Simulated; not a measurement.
# A two-dimensional sheet of Hf₂NO₂ of the M2XT2-hcp type: a line through a two-coordinate scan

One line of a two-coordinate grid on a two-dimensional sheet of Hf₂NO₂ of the M2XT2-hcp type (5 atoms in the cell): lattice constant a of the sheet (both vectors scaled alike) is varied, at thickness: height of O4 above O5, all heights scaled alike = 5.294 Å.

Computed with an electronic-structure code (DFT PBE+D3(BJ), scalar-relativistic, plane waves, PAW, unless a step's input says otherwise).

21 further runs of the same task are left out: 1 that didn't finish, 20 set aside as unsound or not needed.

## Step 1: The starting structure

It takes space group P-3m1 (No. 164, trigonal). The conventional cell has a = 3.004 Å, b = 3.004 Å, c = 34.000 Å, α = 90.00°, β = 90.00°, γ = 120.00°. Hf (site symmetry 3m) is surrounded by 3 O at 2.08 Å and 3 N at 2.29 Å. Around N (site symmetry -3m) lie 6 Hf at 2.29 Å. O (site symmetry 3m) has 3 Hf at 2.08 Å as nearest neighbours.

As a file:

```cif
data_structure
_symmetry_space_group_name_H-M 'P-3m1'
_symmetry_Int_Tables_number 164
_cell_length_a 3.0040
_cell_length_b 3.0040
_cell_length_c 34.0000
_cell_angle_alpha 90.000
_cell_angle_beta 90.000
_cell_angle_gamma 120.000
_cell_volume 265.71
loop_
_atom_site_label
_atom_site_type_symbol
_atom_site_symmetry_multiplicity
_atom_site_Wyckoff_symbol
_atom_site_fract_x
_atom_site_fract_y
_atom_site_fract_z
_atom_site_occupancy
Hf1 Hf 2 d 0.33333 0.66667 0.54400 1
N1 N 1 b 0.00000 0.00000 0.50000 1
O1 O 2 c 0.00000 0.00000 0.57785 1
```

This is the geometry of the first run shown, built on a cell relaxed beforehand with the same method.

## Step 2: What is varied

Atoms count from 1 in the order of the input.

The lattice constant and the thickness of a sheet are varied, nothing relaxed.

First coordinate, lattice constant a of the sheet (both vectors scaled alike): 7 values from 3.004 to 3.255 Å. Second coordinate, thickness: height of O4 above O5, all heights scaled alike: 7 values from 4.771 to 5.294 Å.

Nothing else is relaxed. Points are written as (first, second).

## Step 3: Point (3.004 Å, 5.294 Å)

The sheet is isolated along c: the input cuts the Coulomb interaction between periodic copies.

File input.yaml:

```yaml
crystal:
  lattice:
    - [3.004, 0.0, 0.0]
    - [-1.502, 2.601540313, 0.0]
    - [0.0, 0.0, 34.0]
  atoms:
    - { symbol: Hf, position: [0.3333333333, 0.6666666667, 0.5439954393] }
    - { symbol: Hf, position: [0.6666666667, 0.3333333333, 0.4560045607] }
    - { symbol: "N", position: [0.0, 0.0, 0.5] }
    - { symbol: O, position: [0.0, 0.0, 0.5778529412] }
    - { symbol: O, position: [0.0, 0.0, 0.4221470588] }
  periodic: [true, true, false]
basis:
  ecutwfc: 420
kpoints:
  mp_grid: { grid: [15, 15, 1] }
hamiltonian:
  xc: pbe
  pseudopotentials: { kind: paw, paw: { folder: soft_1 } }
  dispersion: d3bj
scf:
  occupations: { method: gaussian, width: 0.1 }
output:
  forces: true
  stress: true
  eigenvalues: true
  write_density: true
  write_potential: true
  elf: true
  volumetric_format: npy
```

Started as:

```
> dft run input.yaml --threads 1 --pin off --max-ram 3072MiB --backend cpu --events-out ev --progress --plain --runs-dir out
```

Log:

```text
Warning: RAYON_NUM_THREADS=1 ignored (pool sized by the plan → 1); use --threads N
Engine: dft, aarch64-unknown-linux-gnu
Pseudopotentials: kind: paw
Pseudopotential: Hf, paw, valence charge 26, recommended cutoff 420 eV (normal), <dir>
Pseudopotential: N, paw, valence charge 5, recommended cutoff 420 eV (normal), <dir>
Pseudopotential: O, paw, valence charge 6, recommended cutoff 420 eV (normal), <dir>
Functional definition: PBE
  parameter kappa = 0.804
  parameter beta = 0.06672455060314922
  exchange = pbe_x(kappa = kappa, mu = beta*pi^2/3)
  correlation = pbe_c(beta = beta)
Crystal: 5 atoms, lattice volume = 265.711 Å³
Basis set: ecut = 420 eV, 5045 PW (Γ), exchange–correlation on 48×48×480 points (8 copies of the dense FFT grid, shifted against one another)
Bands: 42, of which v1, the nominal top of the filled ones, is band 35 counted from 1 (34 counted from 0)
Symmetry: 12 space group operations
Space group: P-3m1 (ITA 164), of the structure as read, at distance tolerance 6.4e-5 Å
k-points: 27 of 225
Non-local potential: Hf, projectors of the file, l = 0: 3, l = 1: 2, l = 2: 2, l = 3: 3
Non-local potential: N, projectors of the file, l = 0: 2, l = 1: 2, l = 2: 1
Non-local potential: O, projectors of the file, l = 0: 2, l = 1: 2, l = 2: 1
PAW form: soft (Blöchl's): semilocal exchange-correlation on the pseudo side does not see the compensation charge
PAW one-centre angular grid: Hf, 590 points (default); XC on 64 Gauss nodes
PAW one-centre angular grid: N, 110 points (default); XC on 64 Gauss nodes
PAW one-centre angular grid: O, 110 points (default); XC on 64 Gauss nodes
Initial density: superposition of atomic densities (neutral atoms: chi_scale 0, normalization atom)
Initial wavefunctions: pseudopotential atomic-orbital guess
Functional: x = pbe(κ = 0.804, μ = 0.2195149727645171), c = pbe(β = 0.06672455060314922)
SCF iter   1: F=—  HF=-32975.645473 eV  |F-HF|=—  |Δ(HF+E_count)|=         —  Δρ=8.16e-2  dr2=2.05e1  ethr=3.10e-3  ⟨swp⟩=9.9  Hψ=6659  notcnv=0  defer=18
preconditioner: auto → LDOS  [insulator: Δε(μ)=0.106 eV  Ē_g=17.852 eV  σ=0.100 eV  W_gap=0.53  n_scr=22 (ndim 8)  ℏωp=18.4 eV  f_vac=0.758  D(μ)=2.49/eV (n_scr^D=14)  ε∞_Penn≈2.1  β→1.0]
SCF iter   2: F=—  HF=-32973.458277 eV  |F-HF|=—  |Δ(HF+E_count)|=    2.19e0  Δρ=7.73e-2  dr2=1.52e1  ethr=3.10e-3  ⟨swp⟩=6.3  Hψ=3814  notcnv=0  defer=73
SCF iter   3: F=—  HF=-32970.397972 eV  |F-HF|=—  |Δ(HF+E_count)|=    3.06e0  Δρ=1.07e-2  dr2=4.56e-1  ethr=3.10e-3  ⟨swp⟩=5.1  Hψ=3545  notcnv=0  defer=67
SCF iter   4: F=—  HF=-32970.343158 eV  |F-HF|=—  |Δ(HF+E_count)|=   5.48e-2  Δρ=4.03e-3  dr2=2.77e-2  ethr=6.61e-4  ⟨swp⟩=3.2  Hψ=2781  notcnv=0  defer=69
SCF iter   5: F=—  HF=-32970.315211 eV  |F-HF|=—  |Δ(HF+E_count)|=   2.79e-2  Δρ=1.88e-3  dr2=4.42e-3  ethr=4.02e-5  ⟨swp⟩=4.2  Hψ=3243  notcnv=0  defer=69
SCF iter   6: F=—  HF=-32970.314453 eV  |F-HF|=—  |Δ(HF+E_count)|=   7.58e-4  Δρ=7.31e-4  dr2=7.13e-4  ethr=6.41e-6  ⟨swp⟩=3.2  Hψ=2648  notcnv=0  defer=69
SCF iter   7: F=—  HF=-32970.315223 eV  |F-HF|=—  |Δ(HF+E_count)|=   7.70e-4  Δρ=1.99e-4  dr2=8.75e-5  ethr=1.03e-6  ⟨swp⟩=3.0  Hψ=2124  notcnv=0  defer=69
SCF iter   8: F=—  HF=-32970.315384 eV  |F-HF|=—  |Δ(HF+E_count)|=   1.61e-4  Δρ=4.51e-5  dr2=2.26e-6  ethr=1.27e-7  ⟨swp⟩=3.0  Hψ=2571  notcnv=0  defer=69
SCF iter   9: F=—  HF=-32970.315389 eV  |F-HF|=—  |Δ(HF+E_count)|=   5.33e-6  Δρ=1.36e-5  dr2=3.55e-7  ethr=3.27e-9  ⟨swp⟩=3.6  Hψ=2943  notcnv=0  defer=69
SCF iter  10: F=-32970.315389 eV  HF=-32970.315389 eV  |F-HF|=1.35e-7  |Δ(HF+E_count)|=   4.57e-8  Δρ=2.15e-6  dr2=6.96e-9  ethr=1.45e-10  ⟨swp⟩=34.1  Hψ=18395  notcnv=0
SCF 1 converged in 10 iterations: F = -32970.315389 eV  dr2 = 6.96e-9
WARN: The output density's exchange-correlation potential varies sharply where the density is thin. Do not read a vacuum level from v_tot or v_xc, or from such a field of the output density. On a cell that repeats whose density bears no net charge and no dipole along the vacuum's axis use v_es (v_loc + v_h of the components); under efield.dipole_correction with no amplitude use v_es + v_field, which holds any external_charges[].barrier, or the levels of the report's work_function block, which leave it out; under a non-zero efield.amplitude the vacuum is tilted and has no level; on a cell that repeats and bears such a dipole with no correction it is tilted too, and efield.dipole_correction with no amplitude gives each side of its ramp a level where efield: is served; in a cell that repeats whose density bears a net charge (total_charge, or a fill off its count) it is curved and has none; of a slab under crystal.periodic whose density bears no net charge use v_es, which has a level on each side, short of where the two are joined; of another it falls or rises all the way out and has none; of a slab beside external_charges read slab_vacuum_level instead, which it has where they leave it neutral. The grid or the basis barely resolves most such structure, and the values can differ between equally converged runs; as a rule a tighter scf.convergence.dr2_threshold does not remove it. Where the density itself ripples (under the LDA too) a higher basis.ecutwfc lessens it. The files hold the spikes' plane waves up to the density's cutoff. Files: v_tot_of_output_density and the like, and their columns of v_z.tsv (output.write_potential); v_xc_of_output_density and the like, and their columns of v_comp_z.tsv (output.write_potential_components). Measured: with its Gaussian average of σ = 0.25 Å subtracted twice, the exchange-correlation potential is over 0.1 eV at 6 of the grid points where the equally averaged density (valence and model cores) is under 1e-3 e/Å³, and 0.164 eV at the most among them, at an averaged density of 1.1e-8 e/Å³. The input density's (outcome.potential() and, of a run that writes arrays, v_tot and v_xc) is over 0.1 eV, so measured, at 214 points of its own thin density, 0.141 eV at the most. See output.write_potential in the manual, Limitations
SCF converged after 10 iterations
Free energy (F): -32970.315389 eV
Harris-Foulkes:  -32970.315389 eV  (|F-HF|=1.35e-7)
Internal energy: -32970.303964 eV  (E = F + TS)
E sigma→0 (E₀):  -32970.309676 eV
Entropy (-TS):   -0.011426 eV (-2.285 meV/atom)
Fermi energy:    -6.351587 eV
--- Per-component energies (eV) ---
  E_band       = -1571.958500
  E_kinetic    = 1288.011384
  E_local      = -370129.728614  (includes V_loc(G=0)·N_el)
  E_nonlocal   = 264.148998
  E_hartree    = 184006.033837
  E_xc         = -738.653380
  E_vxc        = -771.766359  (∫ρ·V_xc dr)
  E_paw        = -15852.899687  (= ΣΔE_a)
  E_vpaw       = -234.676696  (= ΣTr[D̂ρ^β])
  E_aug_tail   = 0.002527  (compensation charges beyond the density's cutoff)
  E_ewald      = 168193.830523
  E_disp       = -1.049553  (pairwise vdW)
  E_smearing   = -0.011426  (= −TS)
  E_closure    = -0.000000  (closes the sum)
  Σ components = -32970.315389   (vs F -32970.315389, Δ=0.00e0)
--- Forces (eV/Å), atoms counted from 1 ---
  atom   1  Hf     0.00000000     0.00000000    -0.94426942
  atom   2  Hf     0.00000000    -0.00000000     0.94426942
  atom   3  N     -0.00000000     0.00000000     0.00000000
  atom   4  O      0.00000000     0.00000000    -0.44477405
  atom   5  O      0.00000000    -0.00000000     0.44477405
  max |Σ_I F_I| component: 1.67e-16 eV/Å
--- 2D stress c σ (N/m, compression-positive) ---
       17.482544      -0.000000       0.000000
        0.000000      17.482544       0.000000
        0.000000       0.000000       0.000000
  P = ½ c Tr σ = 17.4825 N/m
--- Band table (eV; the first three rows and the last of 27) ---
  k-point 0: bands = ["-68.4383", "-68.4275", "-37.4662", "-37.1861", "-36.7167", "-36.7167", "-36.7067", "-36.7067", "-25.3744", "-25.1425", "-21.2314", "-18.3282", "-18.3097", "-18.2746", "-18.2746", "-18.2599", "-18.2599", "-18.2353", "-18.1849", "-18.1849", "-18.1843", "-18.1843", "-18.1779", "-18.1778", "-18.1777", "-13.4453", "-11.6448", "-10.7267", "-10.7267", "-10.6546", "-10.6546", "-8.8768", "-8.8768", "-8.7237", "-4.9638", "-3.9031", "-3.7108", "-3.7108", "-3.0515", "-1.4449", "-1.4449", "-1.3876"]
  k-point 1: bands = ["-68.4343", "-68.4238", "-37.4502", "-37.1798", "-36.7747", "-36.7665", "-36.7298", "-36.7170", "-25.3233", "-25.1131", "-21.2292", "-18.3251", "-18.3055", "-18.2719", "-18.2716", "-18.2596", "-18.2575", "-18.2319", "-18.1900", "-18.1881", "-18.1855", "-18.1854", "-18.1831", "-18.1800", "-18.1760", "-13.3538", "-11.5717", "-10.8610", "-10.7845", "-10.6771", "-10.6270", "-9.0503", "-8.9483", "-8.6861", "-4.9060", "-4.6274", "-3.6579", "-3.0019", "-2.7926", "-1.7102", "-1.5103", "-1.4490"]
  k-point 2: bands = ["-68.4230", "-68.4131", "-37.4046", "-37.1712", "-36.9442", "-36.9135", "-36.7657", "-36.7472", "-25.1901", "-25.0361", "-21.2156", "-18.3166", "-18.2939", "-18.2640", "-18.2631", "-18.2576", "-18.2511", "-18.2227", "-18.2008", "-18.1997", "-18.1975", "-18.1911", "-18.1908", "-18.1797", "-18.1715", "-13.1092", "-11.4620", "-11.1444", "-11.0329", "-10.5673", "-10.5488", "-9.4873", "-9.1167", "-8.6381", "-5.3563", "-4.8576", "-3.4780", "-2.5697", "-2.1006", "-1.6881", "-1.5183", "-1.3505"]
  k-point 26: bands = ["-68.3310", "-68.3310", "-37.7456", "-37.6689", "-37.4784", "-37.4784", "-36.9586", "-36.9586", "-24.6415", "-24.6171", "-20.6320", "-18.3096", "-18.3096", "-18.2314", "-18.2314", "-18.2214", "-18.2214", "-18.2173", "-18.2118", "-18.2118", "-18.2043", "-18.1898", "-18.1898", "-18.1695", "-18.0807", "-12.5661", "-12.5661", "-11.5247", "-11.1831", "-11.1831", "-10.0668", "-10.0267", "-10.0267", "-9.2206", "-5.5068", "-5.5068", "-1.9713", "-1.9713", "-0.9040", "0.2019", "0.2019", "0.8246"]
```

It took 38 s on 1 thread of Arm Neoverse V2, shared host; peak memory 0.59 GiB.

From the log: work function 6.35 eV.

Density in a lattice plane of the grid's cell (edges 3.00 and 34.00 Å, at 0.000 of the third edge), which holds N and O.

Values in e/Å³, 12 rows by 6 columns:
```
0.00 0.00 0.00 0.00 0.00 0.00
0.00 0.00 0.00 0.00 0.00 0.00
0.00 0.00 0.00 0.00 0.00 0.00
0.00 0.00 0.00 0.00 0.00 0.00
7.62 2.62 0.31 0.09 0.31 2.62
3.29 2.25 0.42 0.16 0.42 2.25
7.62 2.62 0.31 0.09 0.31 2.62
0.00 0.00 0.00 0.00 0.00 0.00
0.00 0.00 0.00 0.00 0.00 0.00
0.00 0.00 0.00 0.00 0.00 0.00
0.00 0.00 0.00 0.00 0.00 0.00
0.00 0.00 0.00 0.00 0.00 0.00
```
Columns run along the first of these edges and rows up along the second, over one cell in 6 and 12 even steps from the bottom left corner. Atoms in the plane (fractional): N at (0.00, 0.50), O at (0.00, 0.58), O at (0.00, 0.42).

ELF in the same plane.

Values, 12 rows by 6 columns:
```
0.00 0.00 0.00 0.00 0.00 0.00
0.00 0.00 0.00 0.00 0.00 0.00
0.00 0.00 0.00 0.00 0.00 0.00
0.00 0.00 0.00 0.00 0.00 0.00
0.49 0.81 0.52 0.05 0.52 0.81
0.01 0.71 0.58 0.12 0.58 0.71
0.49 0.81 0.52 0.05 0.52 0.81
0.00 0.00 0.00 0.00 0.00 0.00
0.00 0.00 0.00 0.00 0.00 0.00
0.00 0.00 0.00 0.00 0.00 0.00
0.00 0.00 0.00 0.00 0.00 0.00
0.00 0.00 0.00 0.00 0.00 0.00
```
Columns run along the first of these edges and rows up along the second, over one cell in 6 and 12 even steps from the bottom left corner. Atoms in the plane (fractional): N at (0.00, 0.50), O at (0.00, 0.58), O at (0.00, 0.42).

Both are smooth fields of the valence electrons: close to the nuclei they are not physical.

The highest ELF values outside the cores: 0.86 beside O, off the lines to its neighbours, 0.6 Å from O; 0.82 in the shell around N, 0.7 Å from N.

## Step 4: A run with other settings

Edit input.yaml of step 3 so:

```diff
@@ -22,9 +22,6 @@
   occupations: { method: gaussian, width: 0.1 }
+  max_iter: 3
 output:
   forces: true
+  eigenvalues: true
   stress: true
-  eigenvalues: true
-  write_density: true
-  write_potential: true
-  elf: true
-  volumetric_format: npy
```

Started as:

```
> dft run input.yaml --threads 1 --pin off --max-ram 3072MiB --backend cpu --events-out ev --progress --plain --runs-dir out
```

Log:

```text
Warning: RAYON_NUM_THREADS=1 ignored (pool sized by the plan → 1); use --threads N
[... 10 set-up lines as earlier in the session ...]
Crystal: 5 atoms, lattice volume = 265.711 Å³
Basis set: ecut = 420 eV, 5045 PW (Γ), exchange–correlation on 48×48×480 points (8 copies of the dense FFT grid, shifted against one another)
Bands: 42, of which v1, the nominal top of the filled ones, is band 35 counted from 1 (34 counted from 0)
[... 2 set-up lines as earlier in the session ...]
k-points: 27 of 225
[... 10 set-up lines as earlier in the session ...]
SCF iter   1: F=—  HF=-32975.651303 eV  |F-HF|=—  |Δ(HF+E_count)|=         —  Δρ=8.17e-2  dr2=2.06e1  ethr=3.10e-3  ⟨swp⟩=14.0  Hψ=20702  notcnv=0
preconditioner: auto → LDOS  [insulator: Δε(μ)=0.105 eV  Ē_g=17.852 eV  σ=0.100 eV  W_gap=0.53  n_scr=22 (ndim 8)  ℏωp=18.4 eV  f_vac=0.758  D(μ)=2.49/eV (n_scr^D=14)  ε∞_Penn≈2.1  β→1.0]
SCF iter   2: F=—  HF=-32973.478795 eV  |F-HF|=—  |Δ(HF+E_count)|=    2.17e0  Δρ=7.77e-2  dr2=1.52e1  ethr=3.10e-3  ⟨swp⟩=19.0  Hψ=19942  notcnv=0
SCF iter   3: F=—  HF=-32970.422916 eV  |F-HF|=—  |Δ(HF+E_count)|=    3.06e0  Δρ=1.11e-2  dr2=4.95e-1  ethr=3.10e-3  ⟨swp⟩=19.8  Hψ=17643  notcnv=0
Error: did not converge after 3 iterations: dr2 = 4.95e-1 (threshold 1.00e-7), under the density mixer `msr1`, which `scf.mixing.algorithm: auto` chose by the deck's other keys (type `scf.mixing.algorithm: msr1` to keep it); raise `scf.max_iter`, which need not help a stalled SCF, or adjust the mixing (`scf.mixing`) or, under a smearing, its width (`scf.occupations.width`, in either direction: another width is another result); this SCF holds its density and magnetisation to the symmetry operations that it keeps, and cannot end on a state that breaks one of them: if the state sought breaks one, re-run with `crystal.symmetry.detect: false`, without `crystal.symmetry.time_reversal: true`, on a non-collinear deck whose state breaks time reversal, with `crystal.symmetry.time_reversal: false` beside it (there exact exchange or a DFT+U term alone can polarise the run; a magnetic state wants starting moments), where the deck allows it (that run may end on another state, and need not converge either); this run sums exchange and correlation on more points than the dense box has (`basis.xc_grid`), where a deck that converges on the dense box may not converge: try another level (where the key is left out runs that use forces, runs that use the stress, dielectric runs by a finite field, finite-displacement phonons, runs of phonons.displacement_patterns under a GGA or a meta-GGA, phonons by method: dfpt, dielectric runs by the response, runs on support functions, runs on PAW files under a meta-GGA or a hybrid on one, runs at kind: all_electron or under a hybrid on a GGA, runs under a text's formulas of a gradient, and runs on PAW files that evaluate rPW86 or Becke's exchange or LYP's correlation can take a finer level, which can go by the root key accuracy; a number is taken as typed), or, where it is served, `1`, the dense box, on which forces and the stress change with where the atoms sit on the grid; a lower level also moves a field's Born charges, by the response (dielectric, § Limitations, in the input reference) or by a finite field; under a meta-GGA, try another mixer (`scf.mixing.algorithm: anderson` or `broyden`); mind that the stability of the state on which such a run converges can go unchecked at the default of `scf.lower_state_search`; see `basis.xc_grid`, Limitations — the other mixer that `auto` picks from is left to try (`scf.mixing.algorithm: broyden`); it can need more iterations, either can converge an SCF that the other leaves open, and the two can end on different states; the input reference at `scf.mixing.algorithm` says more, and from which start to try it
```

It took 31 s on 1 thread of Arm Neoverse V2, shared host; peak memory 0.55 GiB.

Convergence of the two runs. The quantity is the density residual dr2, in eV.

| cycle | this run | step 3 |
| --- | --- | --- |
| 1 | 20.6 | 20.5 |
| 2 | 15.2 | 15.2 |
| 3 | 0.495 | 0.456 |
| 4 | - | 0.0277 |
| 5 | - | 0.00442 |
| 6 | - | 7.1e-4 |
| 7 | - | 8.7e-5 |
| 8 | - | 2.3e-6 |
| 9 | - | 3.5e-7 |
| 10 | - | 7.0e-9 |

## Step 5: Why it ended so

After 3 cycles the loop was ended unconverged. The density residual dr2 fell from 20.6 to 0.495 eV (threshold 1.0e-7) and was still falling. Nothing that it prints is a result.

In the input, scf.max_iter is 3. The cap on SCF cycles is too low for this system: the loop was cut off before the input and output densities agreed.

Fix: delete scf.max_iter (the default then holds).

## Step 6: Point (3.046 Å, 5.294 Å)

Edit input.yaml of step 3 so:

```diff
@@ -2,4 +2,4 @@
   lattice:
-    - [3.004, 0.0, 0.0]
-    - [-1.502, 2.601540313, 0.0]
+    - [3.046, 0.0, 0.0]
+    - [-1.523, 2.6379133799, 0.0]
     - [0.0, 0.0, 34.0]
@@ -26,5 +26 @@
   eigenvalues: true
-  write_density: true
-  write_potential: true
-  elf: true
-  volumetric_format: npy
```

Started as:

```
> dft run input.yaml --threads 1 --pin off --max-ram 3072MiB --backend cpu --events-out ev --progress --plain --runs-dir out
```

Log (excerpt; [...] marks lines left out):

```text
[...]
SCF converged after 10 iterations
Free energy (F): -32970.503012 eV
[...]
E sigma→0 (E₀):  -32970.497075 eV
Entropy (-TS):   -0.011874 eV (-2.375 meV/atom)
Fermi energy:    -6.365301 eV
[...]
--- Forces (eV/Å), atoms counted from 1 ---
  atom   1  Hf    -0.00000000     0.00000000    -0.70258161
  atom   2  Hf    -0.00000000    -0.00000000     0.70258161
  atom   3  N      0.00000000     0.00000000     0.00000000
  atom   4  O     -0.00000000     0.00000000    -0.75856356
  atom   5  O      0.00000000    -0.00000000     0.75856356
[...]
--- 2D stress c σ (N/m, compression-positive) ---
        9.999251       0.000000       0.000000
        0.000000       9.999251       0.000000
        0.000000       0.000000       0.000000
  P = ½ c Tr σ = 9.9993 N/m
--- Band table (eV; the first three rows and the last of 27) ---
[...]
  ° read free of the cell's end (the report's vacuum.weakly_bound_levels)
```

Wall time 27 s (1 thread of Arm Neoverse V2, shared host); peak memory 0.6 GiB.

From the log: work function 6.37 eV.

## Step 7: Point (3.088 Å, 5.294 Å)

Edit input.yaml of step 6 so:

```diff
@@ -2,4 +2,4 @@
   lattice:
-    - [3.046, 0.0, 0.0]
-    - [-1.523, 2.6379133799, 0.0]
+    - [3.088, 0.0, 0.0]
+    - [-1.544, 2.6742864469, 0.0]
     - [0.0, 0.0, 34.0]
```

Started as:

```
> dft run input.yaml --threads 1 --pin off --max-ram 3072MiB --backend cpu --events-out ev --progress --plain --runs-dir out
```

Log (excerpt; [...] marks lines left out):

```text
[...]
SCF converged after 11 iterations
Free energy (F): -32970.594797 eV
[...]
E sigma→0 (E₀):  -32970.588538 eV
Entropy (-TS):   -0.012516 eV (-2.503 meV/atom)
Fermi energy:    -6.375003 eV
[...]
--- Forces (eV/Å), atoms counted from 1 ---
  atom   1  Hf     0.00000000     0.00000000    -0.48944917
  atom   2  Hf     0.00000000    -0.00000000     0.48944917
  atom   3  N      0.00000000     0.00000000     0.00000000
  atom   4  O     -0.00000000     0.00000000    -1.02908186
  atom   5  O      0.00000000    -0.00000000     1.02908186
[...]
--- 2D stress c σ (N/m, compression-positive) ---
        3.320826       0.000000       0.000000
        0.000000       3.320826       0.000000
        0.000000       0.000000       0.000000
  P = ½ c Tr σ = 3.3208 N/m
--- Band table (eV; the first three rows and the last of 27) ---
[...]
```

Run time: 29 s. Hardware: 1 thread of Arm Neoverse V2, shared host; peak memory 0.61 GiB.

Read from this run: work function 6.37 eV.

(Continued in part 2 of 2.)
